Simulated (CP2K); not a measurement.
**CH6GeSi (SMILES [CH2]1[SiH2][GeH2]1): PM3**

Aim: the vertical ionisation energy of CH6GeSi at PM3, from 2 runs. 

The calculation is run with CP2K 2026.2.

5 further runs of the same task are left out: 5 set aside as unsound or not needed.

## 1. The structure to begin with

The species is CH6GeSi (9 atoms), meant as a singlet with charge 0. As SMILES, `[CH2]1[SiH2][GeH2]1`. The coordinates come from a PBE0-D4/def2-TZVP relaxation.

Bond lengths: C1–Si2 1.880 Å, C1–Ge3 2.007 Å, Si2–Ge3 2.297 Å, C1–H4 1.087 Å, C1–H5 1.087 Å, Si2–H6 1.482 Å, Si2–H7 1.482 Å, Ge3–H8 1.529 Å, Ge3–H9 1.529 Å. Some angles: C1–Si2–Ge3 56.4°, Si2–C1–Ge3 72.4°, C1–Ge3–Si2 51.3°, C1–Si2–H6 117.1°, C1–Si2–H7 117.1°, Ge3–Si2–H6 121.0°, Ge3–Si2–H7 120.9°, Si2–C1–H4 117.9°, Si2–C1–H5 117.9°, Ge3–C1–H4 115.8°.

## 2. The energy at PM3

Contents of molecule.inp:

```
&GLOBAL
 PROJECT molecule
 RUN_TYPE ENERGY
 PRINT_LEVEL MEDIUM
&END GLOBAL

&FORCE_EVAL
 METHOD QS
 &DFT
  &QS
   METHOD PM3
   EPS_DEFAULT 1.0E-10
   &SE
    &COULOMB
     CUTOFF [angstrom] 50
     RC_RANGE [angstrom] 0
    &END COULOMB
    &EXCHANGE
     CUTOFF [angstrom] 50
     RC_RANGE [angstrom] 0
    &END EXCHANGE
   &END SE
  &END QS
  &POISSON
   PERIODIC NONE
   POISSON_SOLVER ANALYTIC
  &END POISSON
  &SCF
   SCF_GUESS ATOMIC
   EPS_SCF 1.0E-06
   MAX_SCF 80
   &DIAGONALIZATION
    ALGORITHM STANDARD
   &END DIAGONALIZATION
   &MIXING
    METHOD DIRECT_P_MIXING
    ALPHA 0.4
   &END MIXING
  &END SCF
  &PRINT
   &MOMENTS
    PERIODIC F
    REFERENCE COM
    MAX_MOMENT 1
   &END MOMENTS
   &MO ON
    ENERGIES T
    OCCUPATION_NUMBERS T
    NDIGITS 6
    &EACH
     QS_SCF 0
    &END EACH
    ADD_LAST NUMERIC
   &END MO
   &HIRSHFELD OFF
   &END HIRSHFELD
  &END PRINT
 &END DFT
 &SUBSYS
  &CELL
   ABC 13.7 14.6 13.8
   PERIODIC NONE
  &END CELL
  &COORD
   C     -0.726700     0.082100    -0.693700
   Si     0.887500     0.879500    -0.151400
   Ge    -0.040700    -0.948100     0.885700
   H     -1.647500     0.636600    -0.532900
   H     -0.737600    -0.453300    -1.639500
   H      0.802100     2.227300     0.458900
   H      2.050400     0.731400    -1.058000
   H      0.399400    -2.377500     0.568600
   H     -0.898400    -0.824300     2.145300
  &END COORD
  &TOPOLOGY
   &CENTER_COORDINATES
   &END CENTER_COORDINATES
  &END TOPOLOGY
 &END SUBSYS
&END FORCE_EVAL
```

Launch:

```
$ OMP_NUM_THREADS=1 cp2k.psmp -i molecule.inp -o molecule.out
```

Output, shortened:

```text
CP2K| version string:                                       CP2K version 2026.2
[...]
 GLOBAL| Method name                                                        CP2K
[...]
 GLOBAL| Run type                                                         ENERGY
[...]
                             - Atoms:                                          9
[...]
                             - Spherical basis functions:                     18
[...]
 Number of electrons:                                                         18
[...]
     1 P_Mix/Diag. 0.40E+00    0.0     0.76622823        -9.6500937182 -9.65E+00
[...]
    19 DIIS/Diag.  0.21E-06    0.0     0.00000048       -13.5811813058 -2.95E-12
  *** SCF run converged in    19 steps ***
  Core-core repulsion energy [eV]:                            686.06868859405699
  Core Hamiltonian energy [eV]:                              -530.28439822376367
  Two-electron integral energy [eV]:                        -1050.69405621851388
  Electronic energy [eV]:                                   -1055.63142633302050
  Total energy [eV]:                                         -369.56273773896356
  Atomic reference energy [eV]:                               371.02160897481036
  Heat of formation [kcal/mol]:                                33.64237258030555
[...]
 SE_DIPOLE| Moment [Debye]         -0.58846509      -1.52763918       1.02022160
 SE_DIPOLE| Derivative [a.u.]       0.00000000       0.00000000       0.00000000
 ENERGY| Total FORCE_EVAL ( QS ) energy [hartree]            -13.581181305849732
[...]
```

It took 0.22 s on 1 thread of Arm Neoverse V2, shared host.

## 3. The doublet cation

Contents of molecule.inp:

```
&GLOBAL
   PROJECT_NAME molecule
   RUN_TYPE ENERGY
   PRINT_LEVEL MEDIUM
&END GLOBAL

&FORCE_EVAL
   METHOD QUICKSTEP
   &DFT
      CHARGE 1
      MULTIPLICITY 2
      UKS T
      &QS
         METHOD PM3
         EPS_DEFAULT 1.0E-10
         &SE
            &COULOMB
               CUTOFF [angstrom] 50
               RC_RANGE [angstrom] 0
            &END COULOMB
            &EXCHANGE
               CUTOFF [angstrom] 50
               RC_RANGE [angstrom] 0
            &END EXCHANGE
         &END SE
      &END QS
      &POISSON
         PERIODIC NONE
         POISSON_SOLVER ANALYTIC
      &END POISSON
      &SCF
         SCF_GUESS ATOMIC
         EPS_SCF 1.0E-06
         MAX_SCF 80
         &DIAGONALIZATION
            ALGORITHM STANDARD
         &END DIAGONALIZATION
         &MIXING
            METHOD DIRECT_P_MIXING
            ALPHA 0.4
         &END MIXING
      &END SCF
      &PRINT
         &MOMENTS
            PERIODIC F
            REFERENCE COM
            MAX_MOMENT 1
         &END MOMENTS
         &MO ON
            ENERGIES T
            OCCUPATION_NUMBERS T
            NDIGITS 6
            &EACH
               QS_SCF 0
            &END EACH
            ADD_LAST NUMERIC
         &END MO
         &HIRSHFELD OFF
         &END HIRSHFELD
      &END PRINT
   &END DFT
   &SUBSYS
      &CELL
         ABC [angstrom] 13.7 14.6 13.8
         PERIODIC NONE
      &END CELL
      &COORD
         C     -0.726700     0.082100    -0.693700
         Si     0.887500     0.879500    -0.151400
         Ge    -0.040700    -0.948100     0.885700
         H     -1.647500     0.636600    -0.532900
         H     -0.737600    -0.453300    -1.639500
         H      0.802100     2.227300     0.458900
         H      2.050400     0.731400    -1.058000
         H      0.399400    -2.377500     0.568600
         H     -0.898400    -0.824300     2.145300
      &END COORD
      &TOPOLOGY
         &CENTER_COORDINATES
         &END CENTER_COORDINATES
      &END TOPOLOGY
   &END SUBSYS
&END FORCE_EVAL
```

Launch:

```
$ OMP_NUM_THREADS=1 cp2k.psmp -i molecule.inp -o molecule.out
```

Output, shortened:

```text
CP2K| version string:                                       CP2K version 2026.2
[...]
 GLOBAL| Method name                                                        CP2K
[...]
 GLOBAL| Run type                                                         ENERGY
[...]
                             - Atoms:                                          9
[...]
                             - Spherical basis functions:                     18
[...]
 Number of electrons:                                                          9
[...]
     1 P_Mix/Diag. 0.40E+00    0.0     0.38590584        -9.3180239144 -9.32E+00
[...]
    30 DIIS/Diag.  0.20E-06    0.0     0.00000054       -13.2464143490  4.92E-12
  *** SCF run converged in    30 steps ***
  Core-core repulsion energy [eV]:                            686.06868859405699
  Core Hamiltonian energy [eV]:                              -505.45159891202763
  Two-electron integral energy [eV]:                        -1082.14071050971393
  Electronic energy [eV]:                                   -1046.52195416688460
  Total energy [eV]:                                         -360.45326557282760
  Atomic reference energy [eV]:                               371.02160897481036
  Heat of formation [kcal/mol]:                               243.71180783459900
[...]
 SE_DIPOLE| Moment [Debye]         -1.78019109      -2.66339649       1.15867364
 SE_DIPOLE| Derivative [a.u.]       0.00000000       0.00000000       0.00000000
 ENERGY| Total FORCE_EVAL ( QS ) energy [hartree]            -13.246414348970355
[...]
```

Wall time 0.24 s (1 thread of Arm Neoverse V2, shared host).

## 4. What came out

Level: PM3.

| quantity | value |
| --- | --- |
| singlet CH6GeSi: total energy | -13.58118 Eh |
| singlet CH6GeSi: dipole moment | 1.93 D |
| singlet CH6GeSi: HOMO energy | -9.50 eV |
| singlet CH6GeSi: heat of formation | 33.6 kcal/mol |
| doublet cation: total energy | -13.24641 Eh |
| doublet cation: HOMO energy (highest over α and β) | -15.04 eV |
| doublet cation: heat of formation | 243.7 kcal/mol |
| vertical ionisation energy (to the doublet cation) | 9.109 eV |

The vertical ionisation energy comes to 9.11 eV (210 kcal/mol).
